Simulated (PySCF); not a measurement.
**The bond of LiAt−, level by level**

The task here is to estimate one member of a computed series from the others.

Computed with PySCF 2.14.0. Level: Li def2-SVPD, At def2-SVPD with ECP60, scalar-relativistic core potentials.

2 further runs of the same task are left out: 2 set aside as unsound or not needed.

Set-up of the first run:

Settings of the job:

```json
{"atoms": "Li, At", "charge": "-1", "basis": "Li def2-SVPD, At def2-SVPD with ECP60", "Hamiltonian": "scalar-relativistic core potentials", "basis functions": "47", "electrons treated": "29", "masses in u": "7.0160, 209.9871", "levels": "PBE0, PBE, r²SCAN, MN15, LDA, B2PLYP, HSE06, HF, MP2, SCS-MP2, CCSD, CCSD(T)", "grid": "80 radial by 434 angular points", "occupations": "held fixed by the projection of orbital angular momentum", "dissociation limit": "Li + At−, each in its ground configuration", "starting distance in angstrom": "2.810", "values of 2S to try": "1, 3"}
```

Run with:

```sh
$ OMP_NUM_THREADS=1 python dia.py task.json out
```

Steps of the session up to this table: Input; PBE0 along the bond; PBE; r²SCAN (meta-GGA); MN15; LDA; B2PLYP (double hybrid); HSE06; UHF (mean field); Correlated methods on the Hartree–Fock reference.

One of the session's tables, all rows but one given; the rest of the session is left out.

Energy (eV) from each level's lowest point:

```
R (Å)    UHF  UHF-MP2  UHF-SCS-MP2  UHF-CCSD  UHF-CCSD(T)
2.298  0.372    0.366        0.373       n/a          n/a
2.405  0.177    0.175        0.179     0.173        0.174
2.512  0.066    0.065        0.068     0.064        0.064
2.592  0.021    0.021        0.023     0.020        0.021
2.672  0.001    0.001        0.002     0.001        0.001
2.752  0.000    0.000        0.000     0.000        0.000
2.859  0.019    0.019        0.018     0.019        0.019
2.993      ?        ?            ?         ?            ?
3.153  0.137    0.138        0.134     0.140        0.139
3.367  0.246    0.248        0.243       n/a          n/a
```

Q: Estimate the row for R (Å) = 2.993 from the others.

Worked estimate for «UHF». A straight line through the neighbours (2.859, 0.019) and (3.153, 0.137) gives 0.019 + (0.137 − 0.019) × (2.993 − 2.859) / (3.153 − 2.859) = 0.073; a parabola fitted to 4 rows on both sides gives 0.067.

As computed: UHF: 0.064; UHF-MP2: 0.064; UHF-SCS-MP2: 0.062; UHF-CCSD: 0.066; UHF-CCSD(T): 0.065. In «UHF» the line misses by +0.009 and the parabola by +0.003.
